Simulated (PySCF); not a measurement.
# CdC⁺ (quartet): changing the method, part 2 of 3

PySCF 2.14.0; each run moves one setting of the base script, with the edits that it forces. Earlier steps stand in the parts before.

## (4) Tpssh

Edit 2 changes functional: bp86 → tpssh.

File input.py:

```python
from pyscf import gto, dft

mol = gto.M(
    atom='Cd 0 0 0; C 0 0 2.321',
    basis='3-21g',
    charge=1,
    spin=3,
    symmetry=True,
    verbose=4,
)
mf = dft.UKS(mol, xc='tpssh')
mf.kernel()
mf.analyze()
print('orbital energies (hartree):', [e[max(0, n-3):n+3].round(4) for e, n in zip(mf.mo_energy, mol.nelec)])
```

Launch:

```bash
> OMP_NUM_THREADS=1 python input.py
```

The log of the run:

```text
[lines on the frontier levels of each cycle are left out]
[... 47 set-up lines left out, the same as in an earlier log ...]
XC functionals = tpssh
    V. N. Staroverov, G. E. Scuseria, J. Tao, and J. P. Perdew.,  J. Chem. Phys. 119, 12129 (2003)
[... 13 set-up lines left out, the same as in an earlier log ...]
init E= -5469.15627925458

cycle= 1 E= -5479.43548275572  delta_E= -10.3  |g|=  0.2  |ddm|= 1.39
cycle= 2 E= -5479.44739236393  delta_E= -0.0119  |g|= 0.163  |ddm|= 0.36

cycle= 3 E= -5479.45643859173  delta_E= -0.00905  |g|= 0.0713  |ddm|= 0.35
cycle= 4 E= -5479.46145244983  delta_E= -0.00501  |g|= 0.021  |ddm|= 0.195
cycle= 5 E= -5479.46194908658  delta_E= -0.000497  |g|= 0.00478  |ddm|= 0.0396
cycle= 6 E= -5479.46197876124  delta_E= -2.97e-05  |g|= 0.00111  |ddm|= 0.00904
cycle= 7 E= -5479.46198190828  delta_E= -3.15e-06  |g|= 0.000267  |ddm|= 0.00442
cycle= 8 E= -5479.46198205132  delta_E= -1.43e-07  |g|= 6.82e-05  |ddm|= 0.0012
cycle= 9 E= -5479.4619820569  delta_E= -5.58e-09  |g|= 3.94e-06  |ddm|= 0.000143
cycle= 10 E= -5479.46198205692  delta_E= -2.27e-11  |g|= 1.89e-06  |ddm|= 1.23e-05
Extra cycle  E= -5479.46198205691  delta_E= 1.36e-11  |g|= 1.33e-06  |ddm|= 1.4e-06
converged SCF energy = -5479.46198205691  <S^2> = 3.7575336  2S+1 = 4.003765
**** SCF Summaries ****
Total Energy =                       -5479.461982056908710
Nuclear Repulsion Energy =              65.662661242981471
One-electron Energy =                -7683.569388145553603
Two-electron Energy =                 2138.444744845663081
Two-electron Coulomb Energy =         2294.188231380966499
DFT Exchange-Correlation Energy =     -155.743486535303646
TODO: total wave-function symmetry for Coov
alpha occupancy for each irrep:     A1  E1x  E1y  E2x  E2y
                                    14    6    6    0    0
beta  occupancy for each irrep:     A1  E1x  E1y  E2x  E2y
                                    13    5    5    0    0
**** MO energy ****
alpha MO #1 (A1 #1), energy= -939.456426279434 occ= 1
alpha MO #2 (A1 #2), energy= -137.487765031575 occ= 1
alpha MO #3 (E1x #1), energy= -127.673452317482 occ= 1
alpha MO #4 (E1y #1), energy= -127.673452317482 occ= 1
alpha MO #5 (A1 #3), energy= -127.67325661964 occ= 1
alpha MO #6 (A1 #4), energy= -26.1088828187638 occ= 1
alpha MO #7 (E1x #2), energy= -21.9199051991489 occ= 1
alpha MO #8 (E1y #2), energy= -21.9199051991489 occ= 1
alpha MO #9 (A1 #5), energy= -21.9184591465068 occ= 1
alpha MO #10 (E2x #1), energy= -15.1933971072385 occ= 1
alpha MO #11 (E2y #1), energy= -15.1933971072385 occ= 1
alpha MO #12 (E1x #3), energy= -15.1924783237897 occ= 1
alpha MO #13 (E1y #3), energy= -15.1924783237897 occ= 1
alpha MO #14 (A1 #6), energy= -15.1923729885854 occ= 1
alpha MO #15 (A1 #7), energy= -10.3639692210609 occ= 1
alpha MO #16 (A1 #8), energy= -4.05614778888068 occ= 1
alpha MO #17 (A1 #9), energy= -2.71522231551181 occ= 1
alpha MO #18 (E1x #4), energy= -2.71482240937427 occ= 1
alpha MO #19 (E1y #4), energy= -2.71482240937427 occ= 1
alpha MO #20 (A1 #10), energy= -0.845250053534923 occ= 1
alpha MO #21 (E1x #5), energy= -0.828583145121894 occ= 1
alpha MO #22 (E1y #5), energy= -0.828583145121894 occ= 1
alpha MO #23 (E2x #2), energy= -0.827320208010461 occ= 1
alpha MO #24 (E2y #2), energy= -0.827320208010461 occ= 1
alpha MO #25 (A1 #11), energy= -0.761312012228292 occ= 1
alpha MO #26 (A1 #12), energy= -0.486469828398226 occ= 1
alpha MO #27 (E1x #6), energy= -0.428775954247176 occ= 1
alpha MO #28 (E1y #6), energy= -0.428775954247176 occ= 1
alpha MO #29 (A1 #13), energy= -0.362234662839068 occ= 0
alpha MO #30 (E1x #7), energy= -0.235855485637226 occ= 0
alpha MO #31 (E1y #7), energy= -0.235855485637226 occ= 0
alpha MO #32 (A1 #14), energy= -0.155646091116677 occ= 0
alpha MO #33 (A1 #15), energy= -0.10394878482286 occ= 0
alpha MO #34 (E1x #8), energy= -0.050442876531024 occ= 0
alpha MO #35 (E1y #8), energy= -0.050442876531024 occ= 0
alpha MO #36 (A1 #16), energy= -0.0229386173776776 occ= 0
alpha MO #37 (E1x #9), energy= 0.500538067361332 occ= 0
alpha MO #38 (E1y #9), energy= 0.500538067361332 occ= 0
alpha MO #39 (A1 #17), energy= 0.602950653016701 occ= 0
alpha MO #40 (A1 #18), energy= 0.907250206984746 occ= 0
alpha MO #41 (E2x #3), energy= 0.948320613199668 occ= 0
alpha MO #42 (E2y #3), energy= 0.948320613199668 occ= 0
alpha MO #43 (E1x #10), energy= 0.984491583958928 occ= 0
alpha MO #44 (E1y #10), energy= 0.984491583958928 occ= 0
alpha MO #45 (A1 #19), energy= 1.33339417494405 occ= 0
beta  MO #1 (A1 #1), energy= -939.455918561126 occ= 1
beta  MO #2 (A1 #2), energy= -137.48771287378 occ= 1
beta  MO #3 (E1x #1), energy= -127.673319891748 occ= 1
beta  MO #4 (E1y #1), energy= -127.673319891748 occ= 1
beta  MO #5 (A1 #3), energy= -127.673268810838 occ= 1
beta  MO #6 (A1 #4), energy= -26.1083770851042 occ= 1
beta  MO #7 (E1x #2), energy= -21.9195780698242 occ= 1
beta  MO #8 (E1y #2), energy= -21.9195780698242 occ= 1
beta  MO #9 (A1 #5), energy= -21.91801296481 occ= 1
beta  MO #10 (E2x #1), energy= -15.1933612969385 occ= 1
beta  MO #11 (E2y #1), energy= -15.1933612969385 occ= 1
beta  MO #12 (A1 #6), energy= -15.1922888017102 occ= 1
beta  MO #13 (E1x #3), energy= -15.1922502731531 occ= 1
beta  MO #14 (E1y #3), energy= -15.1922502731531 occ= 1
beta  MO #15 (A1 #7), energy= -10.3273927995064 occ= 1
beta  MO #16 (A1 #8), energy= -4.05489789935766 occ= 1
beta  MO #17 (A1 #9), energy= -2.71387706873755 occ= 1
beta  MO #18 (E1x #4), energy= -2.71360602383395 occ= 1
beta  MO #19 (E1y #4), energy= -2.71360602383395 occ= 1
beta  MO #20 (A1 #10), energy= -0.832384596976187 occ= 1
beta  MO #21 (E1x #5), energy= -0.822676396388031 occ= 1
beta  MO #22 (E1y #5), energy= -0.822676396388031 occ= 1
beta  MO #23 (E2x #2), energy= -0.821780955433394 occ= 1
beta  MO #24 (E2y #2), energy= -0.821780955433394 occ= 1
beta  MO #25 (A1 #11), energy= -0.637962378595458 occ= 1
beta  MO #26 (A1 #12), energy= -0.401294666047818 occ= 0
beta  MO #27 (A1 #13), energy= -0.281974999630293 occ= 0
beta  MO #28 (E1x #6), energy= -0.266543377212278 occ= 0
beta  MO #29 (E1y #6), energy= -0.266543377212278 occ= 0
beta  MO #30 (E1x #7), energy= -0.178868130066782 occ= 0
beta  MO #31 (E1y #7), energy= -0.178868130066782 occ= 0
beta  MO #32 (A1 #14), energy= -0.121325552711175 occ= 0
beta  MO #33 (A1 #15), energy= -0.0760092798808847 occ= 0
beta  MO #34 (E1x #8), energy= -0.0285201587242316 occ= 0
beta  MO #35 (E1y #8), energy= -0.0285201587242316 occ= 0
beta  MO #36 (A1 #16), energy= 0.0121701521707316 occ= 0
beta  MO #37 (E1x #9), energy= 0.621364243404837 occ= 0
beta  MO #38 (E1y #9), energy= 0.621364243404837 occ= 0
beta  MO #39 (A1 #17), energy= 0.691801079122899 occ= 0
beta  MO #40 (E2x #3), energy= 0.970362637353304 occ= 0
beta  MO #41 (E2y #3), energy= 0.970362637353304 occ= 0
beta  MO #42 (A1 #18), energy= 0.982189417737781 occ= 0
beta  MO #43 (E1x #10), energy= 1.01017694503873 occ= 0
beta  MO #44 (E1y #10), energy= 1.01017694503873 occ= 0
beta  MO #45 (A1 #19), energy= 1.40525593796421 occ= 0
 ** Mulliken pop alpha/beta on meta-lowdin orthogonal AOs **
 ** Mulliken pop       alpha | beta **
pop of  0 Cd 1s        1.00000 | 1.00000
pop of  0 Cd 2s        0.99999 | 0.99999
pop of  0 Cd 3s        0.99995 | 0.99990
pop of  0 Cd 4s        0.99987 | 0.99967
pop of  0 Cd 5s        0.64073 | 0.11189
pop of  0 Cd 6s        0.01168 | 0.00110
pop of  0 Cd 2px       1.00000 | 1.00000
pop of  0 Cd 2py       1.00000 | 1.00000
pop of  0 Cd 2pz       1.00000 | 1.00000
pop of  0 Cd 3px       0.99997 | 0.99996
pop of  0 Cd 3py       0.99997 | 0.99996
pop of  0 Cd 3pz       0.99997 | 0.99997
pop of  0 Cd 4px       0.99982 | 0.99985
pop of  0 Cd 4py       0.99982 | 0.99985
pop of  0 Cd 4pz       0.99980 | 0.99984
pop of  0 Cd 5px       0.02805 | 0.00014
pop of  0 Cd 5py       0.02805 | 0.00014
pop of  0 Cd 5pz       0.00190 | 0.00557
pop of  0 Cd 6px       0.00024 | 0.00008
pop of  0 Cd 6py       0.00024 | 0.00008
pop of  0 Cd 6pz       0.00067 | 0.00026
pop of  0 Cd 3dxy      0.99999 | 0.99999
pop of  0 Cd 3dyz      0.99999 | 0.99999
pop of  0 Cd 3dz^2     0.99997 | 0.99997
pop of  0 Cd 3dxz      0.99999 | 0.99999
pop of  0 Cd 3dx2-y2    0.99999 | 0.99999
pop of  0 Cd 4dxy      0.99979 | 0.99956
pop of  0 Cd 4dyz      0.99957 | 0.99790
pop of  0 Cd 4dz^2     0.99027 | 0.99287
pop of  0 Cd 4dxz      0.99957 | 0.99790
pop of  0 Cd 4dx2-y2    0.99979 | 0.99956
pop of  0 Cd 5dxy      0.00023 | 0.00046
pop of  0 Cd 5dyz      0.00038 | 0.00041
pop of  0 Cd 5dz^2     0.00018 | 0.00037
pop of  0 Cd 5dxz      0.00038 | 0.00041
pop of  0 Cd 5dx2-y2    0.00023 | 0.00046
pop of  1 C 1s        0.99985 | 0.99989
pop of  1 C 2s        0.98678 | 0.83458
pop of  1 C 3s        0.00116 | 0.00272
pop of  1 C 2px       0.96946 | 0.00164
pop of  1 C 2py       0.96946 | 0.00164
pop of  1 C 2pz       0.36637 | 0.05086
pop of  1 C 3px       0.00254 | 0.00003
pop of  1 C 3py       0.00254 | 0.00003
pop of  1 C 3pz       0.00085 | 0.00056
In total            28.00000 | 25.00000
 ** Mulliken atomic charges   ( Nelec_alpha | Nelec_beta ) **
charge of  0Cd =      1.19098  (    23.70098     23.10804 )
charge of  1C =     -0.19098  (     4.29902      1.89196 )

WARN: System has nonzero charge 1; the dipole moment is origin-dependent.
Location of origin: [0. 0. 0.]

Dipole moment(X, Y, Z, Debye):  0.00000,  0.00000, -1.54922
orbital energies (hartree): [array([-0.4865, -0.4288, -0.4288, -0.3622, -0.2359, -0.2359]), array([-0.8218, -0.8218, -0.638 , -0.4013, -0.282 , -0.2665])]
```

Run time: 3.9 s. Hardware: 1 thread of AMD EPYC 7R13, shared host.

Result: E(SCF) = -5479.461982 Eh, 10 cycles, ⟨S²⟩ = 3.758.

## (5) Slater,

Edit 3 changes functional: bp86 → slater,.

File input.py:

```python
from pyscf import gto, dft

mol = gto.M(
    atom='Cd 0 0 0; C 0 0 2.321',
    basis='3-21g',
    charge=1,
    spin=3,
    symmetry=True,
    verbose=4,
)
mf = dft.UKS(mol, xc='slater,')
mf.kernel()
mf.analyze()
print('orbital energies (hartree):', [e[max(0, n-3):n+3].round(4) for e, n in zip(mf.mo_energy, mol.nelec)])
```

Launch:

```bash
> OMP_NUM_THREADS=1 python input.py
```

The log of the run:

```text
[lines on the frontier levels of each cycle are left out]
[... 47 set-up lines left out, the same as in an earlier log ...]
XC functionals = slater,
    P. A. M. Dirac.,  Math. Proc. Cambridge Philos. Soc. 26, 376 (1930)
    F. Bloch.,  Z. Phys. 57, 545 (1929)
[... 13 set-up lines left out, the same as in an earlier log ...]
init E= -5459.00863647823

cycle= 1 E= -5469.22032005158  delta_E= -10.2  |g|= 0.21  |ddm|= 1.38
cycle= 2 E= -5469.17304642087  delta_E= 0.0473  |g|= 0.317  |ddm|= 0.628

cycle= 3 E= -5469.23131094012  delta_E= -0.0583  |g|= 0.151  |ddm|= 0.846

cycle= 4 E= -5469.25778576958  delta_E= -0.0265  |g|= 0.0215  |ddm|= 0.383

cycle= 5 E= -5469.25845465366  delta_E= -0.000669  |g|= 0.00781  |ddm|= 0.0532

cycle= 6 E= -5469.25849261597  delta_E= -3.8e-05  |g|= 0.00215  |ddm|= 0.00993

cycle= 7 E= -5469.25850219556  delta_E= -9.58e-06  |g|= 0.000698  |ddm|= 0.00998

cycle= 8 E= -5469.25850307454  delta_E= -8.79e-07  |g|= 0.000161  |ddm|= 0.00187

cycle= 9 E= -5469.25850310558  delta_E= -3.1e-08  |g|= 3.63e-05  |ddm|= 0.000446

cycle= 10 E= -5469.25850310734  delta_E= -1.77e-09  |g|= 1.09e-06  |ddm|= 9.76e-05

cycle= 11 E= -5469.25850310734  delta_E= 2.73e-12  |g|= 6.09e-07  |ddm|= 2.59e-06

Extra cycle  E= -5469.25850310733  delta_E= 9.09e-12  |g|= 1.48e-06  |ddm|= 4.11e-06
converged SCF energy = -5469.25850310733  <S^2> = 3.7553864  2S+1 = 4.0026923
**** SCF Summaries ****
Total Energy =                       -5469.258503107331308
Nuclear Repulsion Energy =              65.662661242981471
One-electron Energy =                -7681.433461593235734
Two-electron Energy =                 2146.512297242922159
Two-electron Coulomb Energy =         2291.934298957472038
DFT Exchange-Correlation Energy =     -145.422001714550049
TODO: total wave-function symmetry for Coov
alpha occupancy for each irrep:     A1  E1x  E1y  E2x  E2y
                                    14    6    6    0    0
beta  occupancy for each irrep:     A1  E1x  E1y  E2x  E2y
                                    13    5    5    0    0
**** MO energy ****
alpha MO #1 (A1 #1), energy= -936.034592529237 occ= 1
alpha MO #2 (A1 #2), energy= -136.661081215218 occ= 1
alpha MO #3 (A1 #3), energy= -127.058302497402 occ= 1
alpha MO #4 (E1x #1), energy= -127.05823394704 occ= 1
alpha MO #5 (E1y #1), energy= -127.05823394704 occ= 1
alpha MO #6 (A1 #4), energy= -25.684306421449 occ= 1
alpha MO #7 (E1x #2), energy= -21.5993699920419 occ= 1
alpha MO #8 (E1y #2), energy= -21.5993699920419 occ= 1
alpha MO #9 (A1 #5), energy= -21.5980248504293 occ= 1
alpha MO #10 (E2x #1), energy= -14.9947789890065 occ= 1
alpha MO #11 (E2y #1), energy= -14.9947789890065 occ= 1
alpha MO #12 (A1 #6), energy= -14.9939556110265 occ= 1
alpha MO #13 (E1x #3), energy= -14.9938725173608 occ= 1
alpha MO #14 (E1y #3), energy= -14.9938725173608 occ= 1
alpha MO #15 (A1 #7), energy= -9.97685497995761 occ= 1
alpha MO #16 (A1 #8), energy= -3.87131136211583 occ= 1
alpha MO #17 (A1 #9), energy= -2.56152510304772 occ= 1
alpha MO #18 (E1x #4), energy= -2.56014855340751 occ= 1
alpha MO #19 (E1y #4), energy= -2.56014855340751 occ= 1
alpha MO #20 (A1 #10), energy= -0.757147046637434 occ= 1
alpha MO #21 (E1x #5), energy= -0.735921397780904 occ= 1
alpha MO #22 (E1y #5), energy= -0.735921397780904 occ= 1
alpha MO #23 (E2x #2), energy= -0.733511200507975 occ= 1
alpha MO #24 (E2y #2), energy= -0.733511200507975 occ= 1
alpha MO #25 (A1 #11), energy= -0.680114977411731 occ= 1
alpha MO #26 (A1 #12), energy= -0.459797067597969 occ= 1
alpha MO #27 (E1x #6), energy= -0.380414387224042 occ= 1
alpha MO #28 (E1y #6), energy= -0.380414387224042 occ= 1
alpha MO #29 (A1 #13), energy= -0.363291513626298 occ= 0
alpha MO #30 (E1x #7), energy= -0.234937713361266 occ= 0
alpha MO #31 (E1y #7), energy= -0.234937713361266 occ= 0
alpha MO #32 (A1 #14), energy= -0.156703079462065 occ= 0
alpha MO #33 (A1 #15), energy= -0.0963889786321268 occ= 0
alpha MO #34 (E1x #8), energy= -0.0432693062161592 occ= 0
alpha MO #35 (E1y #8), energy= -0.0432693062161592 occ= 0
alpha MO #36 (A1 #16), energy= -0.0228084214942115 occ= 0
alpha MO #37 (E1x #9), energy= 0.464458520508233 occ= 0
alpha MO #38 (E1y #9), energy= 0.464458520508233 occ= 0
alpha MO #39 (A1 #17), energy= 0.552650292540678 occ= 0
alpha MO #40 (A1 #18), energy= 0.88351625788214 occ= 0
alpha MO #41 (E2x #3), energy= 0.933637277856396 occ= 0
alpha MO #42 (E2y #3), energy= 0.933637277856396 occ= 0
alpha MO #43 (E1x #10), energy= 0.966515147394785 occ= 0
alpha MO #44 (E1y #10), energy= 0.966515147394785 occ= 0
alpha MO #45 (A1 #19), energy= 1.30209203809525 occ= 0
beta  MO #1 (A1 #1), energy= -936.03412115168 occ= 1
beta  MO #2 (A1 #2), energy= -136.661160512361 occ= 1
beta  MO #3 (A1 #3), energy= -127.058327115088 occ= 1
beta  MO #4 (E1x #1), energy= -127.058170209034 occ= 1
beta  MO #5 (E1y #1), energy= -127.058170209034 occ= 1
beta  MO #6 (A1 #4), energy= -25.6840570220462 occ= 1
beta  MO #7 (E1x #2), energy= -21.5991644314555 occ= 1
beta  MO #8 (E1y #2), energy= -21.5991644314555 occ= 1
beta  MO #9 (A1 #5), energy= -21.5977048441257 occ= 1
beta  MO #10 (E2x #1), energy= -14.9947133635421 occ= 1
beta  MO #11 (E2y #1), energy= -14.9947133635421 occ= 1
beta  MO #12 (A1 #6), energy= -14.9938450187561 occ= 1
beta  MO #13 (E1x #3), energy= -14.9936715715983 occ= 1
beta  MO #14 (E1y #3), energy= -14.9936715715983 occ= 1
beta  MO #15 (A1 #7), energy= -9.93282368131005 occ= 1
beta  MO #16 (A1 #8), energy= -3.87073420259336 occ= 1
beta  MO #17 (A1 #9), energy= -2.56033769062697 occ= 1
beta  MO #18 (E1x #4), energy= -2.55897630096222 occ= 1
beta  MO #19 (E1y #4), energy= -2.55897630096222 occ= 1
beta  MO #20 (A1 #10), energy= -0.740751980217932 occ= 1
beta  MO #21 (E1x #5), energy= -0.729986605396277 occ= 1
beta  MO #22 (E1y #5), energy= -0.729986605396277 occ= 1
beta  MO #23 (E2x #2), energy= -0.72785311360127 occ= 1
beta  MO #24 (E2y #2), energy= -0.72785311360127 occ= 1
beta  MO #25 (A1 #11), energy= -0.552390186450713 occ= 1
beta  MO #26 (A1 #12), energy= -0.381033181042448 occ= 0
beta  MO #27 (A1 #13), energy= -0.255264379755049 occ= 0
beta  MO #28 (E1x #6), energy= -0.243702019884169 occ= 0
beta  MO #29 (E1y #6), energy= -0.243702019884169 occ= 0
beta  MO #30 (E1x #7), energy= -0.158513500176082 occ= 0
beta  MO #31 (E1y #7), energy= -0.158513500176082 occ= 0
beta  MO #32 (A1 #14), energy= -0.104734949370984 occ= 0
beta  MO #33 (A1 #15), energy= -0.0684869469013403 occ= 0
beta  MO #34 (E1x #8), energy= -0.02265932827437 occ= 0
beta  MO #35 (E1y #8), energy= -0.02265932827437 occ= 0
beta  MO #36 (A1 #16), energy= 0.0205512017220246 occ= 0
beta  MO #37 (E1x #9), energy= 0.601412417981215 occ= 0
beta  MO #38 (E1y #9), energy= 0.601412417981215 occ= 0
beta  MO #39 (A1 #17), energy= 0.676122256719191 occ= 0
beta  MO #40 (E2x #3), energy= 0.955977796730935 occ= 0
beta  MO #41 (E2y #3), energy= 0.955977796730935 occ= 0
beta  MO #42 (A1 #18), energy= 0.967634864544672 occ= 0
beta  MO #43 (E1x #10), energy= 0.993917089627883 occ= 0
beta  MO #44 (E1y #10), energy= 0.993917089627883 occ= 0
beta  MO #45 (A1 #19), energy= 1.38021938372286 occ= 0
 ** Mulliken pop alpha/beta on meta-lowdin orthogonal AOs **
 ** Mulliken pop       alpha | beta **
pop of  0 Cd 1s        1.00000 | 1.00000
pop of  0 Cd 2s        0.99999 | 0.99999
pop of  0 Cd 3s        0.99994 | 0.99989
pop of  0 Cd 4s        0.99987 | 0.99970
pop of  0 Cd 5s        0.62933 | 0.16449
pop of  0 Cd 6s        0.01017 | 0.00172
pop of  0 Cd 2px       1.00000 | 1.00000
pop of  0 Cd 2py       1.00000 | 1.00000
pop of  0 Cd 2pz       1.00000 | 1.00000
pop of  0 Cd 3px       0.99996 | 0.99996
pop of  0 Cd 3py       0.99996 | 0.99996
pop of  0 Cd 3pz       0.99996 | 0.99996
pop of  0 Cd 4px       0.99979 | 0.99982
pop of  0 Cd 4py       0.99979 | 0.99982
pop of  0 Cd 4pz       0.99975 | 0.99980
pop of  0 Cd 5px       0.04138 | 0.00016
pop of  0 Cd 5py       0.04138 | 0.00016
pop of  0 Cd 5pz       0.00281 | 0.00836
pop of  0 Cd 6px       0.00022 | 0.00010
pop of  0 Cd 6py       0.00022 | 0.00010
pop of  0 Cd 6pz       0.00049 | 0.00025
pop of  0 Cd 3dxy      0.99998 | 0.99998
pop of  0 Cd 3dyz      0.99998 | 0.99998
pop of  0 Cd 3dz^2     0.99996 | 0.99996
pop of  0 Cd 3dxz      0.99998 | 0.99998
pop of  0 Cd 3dx2-y2    0.99998 | 0.99998
pop of  0 Cd 4dxy      0.99994 | 0.99980
pop of  0 Cd 4dyz      0.99957 | 0.99780
pop of  0 Cd 4dz^2     0.98738 | 0.99167
pop of  0 Cd 4dxz      0.99957 | 0.99780
pop of  0 Cd 4dx2-y2    0.99994 | 0.99980
pop of  0 Cd 5dxy      0.00008 | 0.00022
pop of  0 Cd 5dyz      0.00018 | 0.00018
pop of  0 Cd 5dz^2     0.00006 | 0.00016
pop of  0 Cd 5dxz      0.00018 | 0.00018
pop of  0 Cd 5dx2-y2    0.00008 | 0.00022
pop of  1 C 1s        0.99971 | 0.99978
pop of  1 C 2s        0.98300 | 0.77159
pop of  1 C 3s        0.00182 | 0.00305
pop of  1 C 2px       0.95672 | 0.00196
pop of  1 C 2py       0.95672 | 0.00196
pop of  1 C 2pz       0.38522 | 0.05925
pop of  1 C 3px       0.00220 | 0.00005
pop of  1 C 3py       0.00220 | 0.00005
pop of  1 C 3pz       0.00053 | 0.00039
In total            28.00000 | 25.00000
 ** Mulliken atomic charges   ( Nelec_alpha | Nelec_beta ) **
charge of  0Cd =      1.12621  (    23.71188     23.16191 )
charge of  1C =     -0.12621  (     4.28812      1.83809 )

WARN: System has nonzero charge 1; the dipole moment is origin-dependent.
Location of origin: [0. 0. 0.]

Dipole moment(X, Y, Z, Debye):  0.00000,  0.00000, -0.85313
orbital energies (hartree): [array([-0.4598, -0.3804, -0.3804, -0.3633, -0.2349, -0.2349]), array([-0.7279, -0.7279, -0.5524, -0.381 , -0.2553, -0.2437])]
```

Run time: 1.8 s. Hardware: 1 thread of AMD EPYC 7R13, shared host.

The functional (slater,) was meant as a poor choice, so the numbers below may not describe CdC⁺ (quartet) as the base run means it. This run: E(SCF) = -5469.258503 Eh, 11 cycles, ⟨S²⟩ = 3.755.

(Continued in part 3 of 3.)
